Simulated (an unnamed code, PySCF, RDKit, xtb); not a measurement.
# Isomers of GaNH3F3, a sample narrowed down, part 2 of 2

Which of a sample of isomers of GaNH3F3 is the most stable in the gas at 298.15 K, and what are its properties? The sample is small against all isomers, and the most stable one of this formula need not be in it.

xtb, the unnamed code and PySCF; isolated molecules.

**11. Putting it together**

Energies in kcal/mol from c868b; G adds the thermal terms to the CCSD(T)/def2-SVP + MP2/def2-TZVPP - MP2/def2-SVP energy. The columns left of the relaxed level are at the tight-binding geometries.

```
label                    SMILES     spin  GFN2-xTB  HF/STO-3G  r2SCAN-D4/def2-SVP  PBE0-D4/def2-SVP  HF/def2-SVP  MP2/def2-SVP  CCSD(T)/def2-SVP + MP2/def2-TZVPP - MP2/def2-SVP    G  share at equilibrium     T1
c868b  [NH3+][Ga-]([F])([F])[F]  singlet       0.0        0.0                 0.0               0.0          0.0           0.0                                               0.0  0.0               100.0 %  0.012
```

Lowest found: c868b, `[NH3+][Ga-]([F])([F])[F]`, a singlet of point group C3v. Bond lengths: F1–Ga4 1.755 Å, F2–Ga4 1.755 Å, F3–Ga4 1.755 Å, Ga4–N5 2.052 Å, N5–H6 1.021 Å, N5–H7 1.021 Å, N5–H8 1.021 Å. Some angles: F1–Ga4–F2 117.1°, F1–Ga4–F3 117.0°, F1–Ga4–N5 100.0°, F2–Ga4–F3 117.1°, F2–Ga4–N5 100.0°, F3–Ga4–N5 100.0°, Ga4–N5–H6 110.2°, Ga4–N5–H7 110.2°, Ga4–N5–H8 110.2°, H6–N5–H7 108.7°.

```xyz
8

F     0.6378   -0.4292   -0.8060
F     1.2134    0.6021    1.9450
F    -0.7878    1.9989    0.2109
Ga    0.1335    0.5470    0.5626
N    -1.3550   -0.6444    1.3207
H    -1.4549   -1.4882    0.7542
H    -2.2442   -0.1423    1.3198
H    -1.1345   -0.9180    2.2795
```

**12. Density, orbitals and dipole (PBE0/def2-TZVPD)**

Contents of input.yaml:

```yaml
crystal:
  periodic: [false, false, false]
  atoms:
    - {symbol: F, position_ang: [0.637836, -0.429205, -0.805956]}
    - {symbol: F, position_ang: [1.213414, 0.602103, 1.945000]}
    - {symbol: F, position_ang: [-0.787832, 1.998906, 0.210938]}
    - {symbol: Ga, position_ang: [0.133484, 0.547048, 0.562588]}
    - {symbol: "N", position_ang: [-1.355010, -0.644422, 1.320680]}
    - {symbol: H, position_ang: [-1.454940, -1.488231, 0.754199]}
    - {symbol: H, position_ang: [-2.244243, -0.142270, 1.319781]}
    - {symbol: H, position_ang: [-1.134485, -0.918022, 2.279534]}
basis:
  gaussian: {orbitals: def2-TZVPD}
hamiltonian: {xc: {name: PBE0}}
output: {forces: true, orbitals: {seedname: orbitals}}
```

Run with:

```bash
$ dft run input.yaml --threads 2 --pin off --max-ram 5220MiB --events-out events.jsonl --progress --plain --runs-dir runs
```

The log of the run (excerpt; [...] marks lines left out):

```text
Warning: RAYON_NUM_THREADS=2 ignored (pool sized by the plan → 2); use --threads N
Functional definition: PBE0
  name "PBE0"
[...]
1347 factors; their error is unknown
[...]
mean field -62060.49052236 eV, -2280.6809605852 hartree, gradient 2.7e-5 eV, S^2 0.000000; 0 other end points of the search recorded, 0 dependent functions left out
[...]
reference -62060.49056667 eV, -2280.6809622138 hartree; 34, 34 occupied and 204, 204 virtual orbitals, 1347 factors
[...]
Atom 3 at     0.133484     0.547048     0.562588 Å, force    -0.065501    -0.052333     0.033001 eV/Å
Atom 4 at    -1.355010    -0.644422     1.320680 Å, force    -0.139197    -0.111510     0.070813 eV/Å
Atom 5 at    -1.454940    -1.488231     0.754199 Å, force     0.010820     0.198359     0.147830 eV/Å
Atom 6 at    -2.244243    -0.142270     1.319781 Å, force     0.206635    -0.135915     0.007353 eV/Å
Atom 7 at    -1.134485    -0.918022     2.279534 Å, force    -0.068823     0.056665    -0.230733 eV/Å
Dipole moment:    -0.967804    -0.774676     0.492981 e Å
```

Wall time 15 s (2 threads of Arm Neoverse N1, shared host); peak memory 0.71 GiB.

**13. Frequencies after a tight-binding relaxation (GFN2-xTB)**

Contents of start.xyz:

```xyz
8
c868b
F      0.637836    -0.429205    -0.805956
F      1.213414     0.602103     1.945000
F     -0.787832     1.998906     0.210938
Ga     0.133484     0.547048     0.562588
N     -1.355010    -0.644422     1.320680
H     -1.454940    -1.488231     0.754199
H     -2.244243    -0.142270     1.319781
H     -1.134485    -0.918022     2.279534
```

Run with:

```bash
$ xtb start.xyz --gfn 2 --ohess tight
```

The log of the run (excerpt; [...] marks lines left out):

```text
[...]
         ::                     SUMMARY                     ::
         :::::::::::::::::::::::::::::::::::::::::::::::::::::
         :: total energy             -20.031973862486 Eh    ::
         :: gradient norm              0.000049221062 Eh/a0 ::
         :: HOMO-LUMO gap              6.012236371366 eV    ::
         ::.................................................::
         :: SCC energy               -20.096705465238 Eh    ::
         :: -> isotropic ES            0.090246427111 Eh    ::
         :: -> anisotropic ES          0.002054326204 Eh    ::
         :: -> anisotropic XC         -0.000347677085 Eh    ::
         :: -> dispersion             -0.003263544262 Eh    ::
         :: repulsion energy           0.064731602752 Eh    ::
         :: add. restraining           0.000000000000 Eh    ::
         :: total charge              -0.000000000000 e     ::
         :::::::::::::::::::::::::::::::::::::::::::::::::::::
[...]
          | TOTAL ENERGY              -20.031973862486 Eh   |
          | TOTAL ENTHALPY            -19.982348705574 Eh   |
          | TOTAL FREE ENERGY         -20.025282704352 Eh   |
          | GRADIENT NORM               0.000049221341 Eh/α |
[...]
```

**14. Electronic excitations (TD-PBE0/def2-SVPD)**

An in-house driver calls PySCF's response routines at TD-PBE0/def2-SVPD; it has no typed input.

The log of the run:

```text
coarse grid: 35856 points
cycle   1  E = -2279.8384831760  dE = -3.643e-01  |g| = 1.050e+00  |ddm| = 3.826e+00
cycle   2  E = -2279.4981483920  dE =  3.403e-01  |g| = 1.838e+00  |ddm| = 2.357e+00
cycle   3  E = -2280.0234072923  dE = -5.253e-01  |g| = 7.475e-02  |ddm| = 1.535e+00
cycle   4  E = -2280.0239692824  dE = -5.620e-04  |g| = 4.756e-02  |ddm| = 1.067e-01
cycle   5  E = -2280.0243616973  dE = -3.924e-04  |g| = 4.733e-03  |ddm| = 4.664e-02
cycle   6  E = -2280.0243662714  dE = -4.574e-06  |g| = 1.242e-03  |ddm| = 8.376e-03
final grid: 75216 points
cycle   7  E = -2280.0243364514  dE = -6.701e-08  |g| = 1.435e-03  |ddm| = 4.789e-03
cycle   8  E = -2280.0243362773  dE =  1.741e-07  |g| = 1.726e-03  |ddm| = 2.606e-03
cycle   9  E = -2280.0243367745  dE = -4.971e-07  |g| = 1.119e-04  |ddm| = 1.439e-03
cycle  10  E = -2280.0243367765  dE = -2.050e-09  |g| = 1.885e-05  |ddm| = 8.991e-05
cycle  11  E = -2280.0243367766  dE = -4.457e-11  |g| = 7.065e-06  |ddm| = 1.696e-05
converged SCF energy = -2280.0243367766

Static polarisability (au): isotropic 35.177, principal 34.559 34.561 36.411

Singlet excitations
state   eV       nm        f      main configurations
  1   8.1581    152.0   0.00000   H->L 0.91
  2   8.3125    149.2   0.18842   H-1->L 0.96
  3   8.3343    148.8   0.02364   H-2->L 0.65, H-4->L 0.22
  4   8.3345    148.8   0.02356   H-3->L 0.65, H-5->L 0.22
  5   8.4306    147.1   0.04438   H-4->L 0.66, H-2->L 0.24
  6   8.4307    147.1   0.04444   H-5->L 0.66, H-3->L 0.24
  7   9.4628    131.0   0.00000   H->L+1 0.90
  8   9.4932    130.6   0.00017   H-1->L+1 0.83, H-8->L 0.12

Triplet excitations (Tamm-Dancoff, eV): 7.8941 7.9194 8.0108
```

The roots found:

```
excited state  energy (eV)  strength
            1        8.158    0.0000
            2        8.312    0.1884
            3        8.334    0.0236
            4        8.335    0.0236
            5        8.431    0.0444
            6        8.431    0.0444
            7        9.463    0.0000
            8        9.493    0.0002
```

**15. NMR shieldings (GIAO PBE0/pcSseg-1)**

An in-house driver calls PySCF's response routines at GIAO PBE0/pcSseg-1; it has no typed input.

The log of the run:

```text
coarse grid: 35856 points
cycle   1  E = -2280.0506502169  dE = -3.688e-01  |g| = 1.392e+00  |ddm| = 2.704e+00
cycle   2  E = -2279.6443507775  dE =  4.063e-01  |g| = 2.210e+00  |ddm| = 1.908e+00
cycle   3  E = -2280.2860400581  dE = -6.417e-01  |g| = 1.480e-01  |ddm| = 1.286e+00
cycle   4  E = -2280.2885611655  dE = -2.521e-03  |g| = 7.304e-02  |ddm| = 1.026e-01
cycle   5  E = -2280.2892516456  dE = -6.905e-04  |g| = 8.939e-03  |ddm| = 3.548e-02
cycle   6  E = -2280.2892664571  dE = -1.481e-05  |g| = 2.648e-03  |ddm| = 6.429e-03
cycle   7  E = -2280.2892675266  dE = -1.070e-06  |g| = 5.442e-04  |ddm| = 1.569e-03
final grid: 75216 points
cycle   8  E = -2280.2892512957  dE = -1.279e-07  |g| = 5.916e-04  |ddm| = 8.911e-04
cycle   9  E = -2280.2892512806  dE =  1.516e-08  |g| = 6.792e-04  |ddm| = 5.798e-04
cycle  10  E = -2280.2892513418  dE = -6.117e-08  |g| = 3.828e-05  |ddm| = 3.123e-04
cycle  11  E = -2280.2892513420  dE = -2.201e-10  |g| = 1.748e-05  |ddm| = 2.822e-05
converged SCF energy = -2280.2892513420

GIAO shielding tensors (ppm)
atom      isotropic    diamagn.    paramagn.     s11        s22        s33       span
  0 F      383.726     477.418     -93.692    346.746    364.094    440.339     93.592
  1 F      383.731     476.548     -92.817    346.754    364.097    440.342     93.588
  2 F      383.729     476.738     -93.009    346.753    364.093    440.341     93.588
  3 Ga    1630.452    2640.599   -1010.147   1452.890   1719.220   1719.245    266.355
  4 N      235.057     320.754     -85.697    234.993    234.993    235.186      0.193
  5 H       29.117      30.363      -1.246     22.210     25.474     39.667     17.456
  6 H       29.118      28.816       0.301     22.211     25.475     39.667     17.456
  7 H       29.118      28.386       0.731     22.211     25.475     39.667     17.456
```

Isotropic shieldings, averaged over atoms that the bond graph makes equivalent (absolute, not shifts):

```
     atoms  shielding (ppm)
F1, F2, F3            383.7
       Ga4           1630.5
        N5            235.1
H6, H7, H8            29.12
```

**16. The cation at the same geometry (PBE0/def2-TZVPD)**

Contents of input.yaml:

```yaml
basis:
  gaussian:
    orbitals: def2-TZVPD
crystal:
  periodic: [false, false, false]
  atoms:
    - {symbol: F, position_ang: [0.637836, -0.429205, -0.805956]}
    - {symbol: F, position_ang: [1.213414, 0.602103, 1.945000]}
    - {symbol: F, position_ang: [-0.787832, 1.998906, 0.210938]}
    - {symbol: Ga, position_ang: [0.133484, 0.547048, 0.562588]}
    - {symbol: N, position_ang: [-1.355010, -0.644422, 1.320680]}
    - {symbol: H, position_ang: [-1.454940, -1.488231, 0.754199]}
    - {symbol: H, position_ang: [-2.244243, -0.142270, 1.319781]}
    - {symbol: H, position_ang: [-1.134485, -0.918022, 2.279534]}
total_charge: 1
magnetization:
  spin_polarized: true
  initial_magnetization: 1
hamiltonian:
  xc: {name: PBE0}
```

Run with:

```bash
$ dft run input.yaml --threads 2 --pin off --max-ram 5220MiB --events-out events.jsonl --progress --plain --runs-dir runs
```

The log of the run (excerpt; [...] marks lines left out):

```text
Warning: RAYON_NUM_THREADS=2 ignored (pool sized by the plan → 2); use --threads N
[... 2 set-up lines as earlier in the session ...]
[...]
1347 factors; their error is unknown
[...]
mean field -62047.77069262 eV, -2280.2135154644 hartree, gradient 9.6e-6 eV, S^2 0.758161; 6 other end points of the search recorded, 0 dependent functions left out
reference -62047.77073540 eV, -2280.2135170363 hartree; 34, 33 occupied and 204, 205 virtual orbitals, 1347 factors
Total energy: -62047.77073540 eV, -2280.2135170363 hartree
```

Wall time 3.7 min (2 threads of Arm Neoverse N1, shared host); peak memory 1.2 GiB.

Difference from the parent: 12.72 eV.

**17. The anion at the same geometry (PBE0/def2-TZVPD)**

Edit input.yaml of step 16 so:

```diff
@@ -1,4 +1 @@
-basis:
-  gaussian:
-    orbitals: def2-TZVPD
 crystal:
@@ -14,7 +11,7 @@
     - {symbol: H, position_ang: [-1.134485, -0.918022, 2.279534]}
-total_charge: 1
-magnetization:
-  spin_polarized: true
-  initial_magnetization: 1
-hamiltonian:
-  xc: {name: PBE0}
+basis:
+  gaussian: {orbitals: def2-TZVPD}
+total_charge: -1
+magnetization: {spin_polarized: true, initial_magnetization: 1}
+hamiltonian: {xc: {name: PBE0}}
+scf: {lower_state_search: "off"}
```

Run with:

```bash
$ dft run input.yaml --threads 2 --pin off --max-ram 5220MiB --events-out events.jsonl --progress --plain --runs-dir runs
```

The log of the run (excerpt; [...] marks lines left out):

```text
Warning: RAYON_NUM_THREADS=2 ignored (pool sized by the plan → 2); use --threads N
[... 2 set-up lines as earlier in the session ...]
[...]
1347 factors; their error is unknown
[...]
mean field -62060.37453608 eV, -2280.6766981682 hartree, gradient 3.5e-6 eV, S^2 0.750385; 0 other end points of the search recorded, 0 dependent functions left out
reference -62060.37457534 eV, -2280.6766996110 hartree; 35, 34 occupied and 203, 204 virtual orbitals, 1347 factors
Total energy: -62060.37457534 eV, -2280.6766996110 hartree
Checks for a lower state left out: stability, starts, cluster_reference, orbital_swaps, neighbouring_geometries, increment
```

Wall time 16 s (2 threads of Arm Neoverse N1, shared host); peak memory 0.78 GiB.

Parent less the species with the added electron: -0.12 eV. 

**18. The triplet at the same geometry (PBE0/def2-TZVPD)**

Contents of input.yaml:

```yaml
crystal:
  periodic: [false, false, false]
  atoms:
    - symbol: F
      position_ang: [0.637836, -0.429205, -0.805956]
    - symbol: F
      position_ang: [1.213414, 0.602103, 1.945000]
    - symbol: F
      position_ang: [-0.787832, 1.998906, 0.210938]
    - symbol: Ga
      position_ang: [0.133484, 0.547048, 0.562588]
    - symbol: N
      position_ang: [-1.355010, -0.644422, 1.320680]
    - symbol: H
      position_ang: [-1.454940, -1.488231, 0.754199]
    - symbol: H
      position_ang: [-2.244243, -0.142270, 1.319781]
    - symbol: H
      position_ang: [-1.134485, -0.918022, 2.279534]
basis:
  gaussian:
    orbitals: def2-TZVPD
magnetization:
  spin_polarized: true
  initial_magnetization: 2
hamiltonian:
  xc: pbe0
```

Run with:

```bash
$ dft run input.yaml --threads 2 --pin off --max-ram 5220MiB --events-out events.jsonl --progress --plain --runs-dir runs
```

The log of the run (excerpt; [...] marks lines left out):

```text
Warning: RAYON_NUM_THREADS=2 ignored (pool sized by the plan → 2); use --threads N
[... 2 set-up lines as earlier in the session ...]
[...]
1347 factors; their error is unknown
[...]
mean field -62052.65966322 eV, -2280.3931818198 hartree, gradient 7.5e-6 eV, S^2 2.006994; 6 other end points of the search recorded, 0 dependent functions left out
reference -62052.65971109 eV, -2280.3931835791 hartree; 35, 33 occupied and 203, 205 virtual orbitals, 1347 factors
Total energy: -62052.65971109 eV, -2280.3931835791 hartree
```

Run time: 97 s. Hardware: 2 threads of Arm Neoverse N1, shared host; peak memory 1.3 GiB.

It lies 7.83 eV above the singlet.

**19. Results**

This closing draws on all 2 parts.

```
                                                   quantity                                                                  value
                                     lowest structure found                                 [NH3+][Ga-]([F])([F])[F], singlet, C3v
                                                     funnel  2 starts, 1 minima at GFN2-xTB, 2 screening runs, 2 relaxed, 1 ranked
harmonic wavenumbers, lowest and highest (PBE0-D4/def2-SVP)                                                      111 and 3626 cm⁻¹
                        rotational constants, same geometry                                           0.1016, 0.1016, 0.09741 cm⁻¹
                            dipole moment (PBE0/def2-TZVPD)                                                                 6.41 D
                              HOMO energy (PBE0/def2-TZVPD)                                                              -10.45 eV
                              LUMO energy (PBE0/def2-TZVPD)                                                               -1.18 eV
                            HOMO–LUMO gap (PBE0/def2-TZVPD)                                                                9.27 eV
                      lowest excitation (TD-PBE0/def2-SVPD)                                                    8.16 eV (f = 0.000)
        lowest triplet excitation, same level, Tamm-Dancoff                                                                7.89 eV
                                 vertical ionisation energy                                                               12.72 eV
                                 vertical electron affinity                     -0.12 eV (unbound: the value depends on the basis)
                              vertical triplet less singlet                                                               +7.83 eV
```

What this shows: The search ends on `[NH3+][Ga-]([F])([F])[F]`. Lowest found is not proven lowest: the search is finite, and each finalist counts with one conformer. Only 1 drawn pattern was tried, so whole families of isomers are missing, and the result ranks this sample alone.
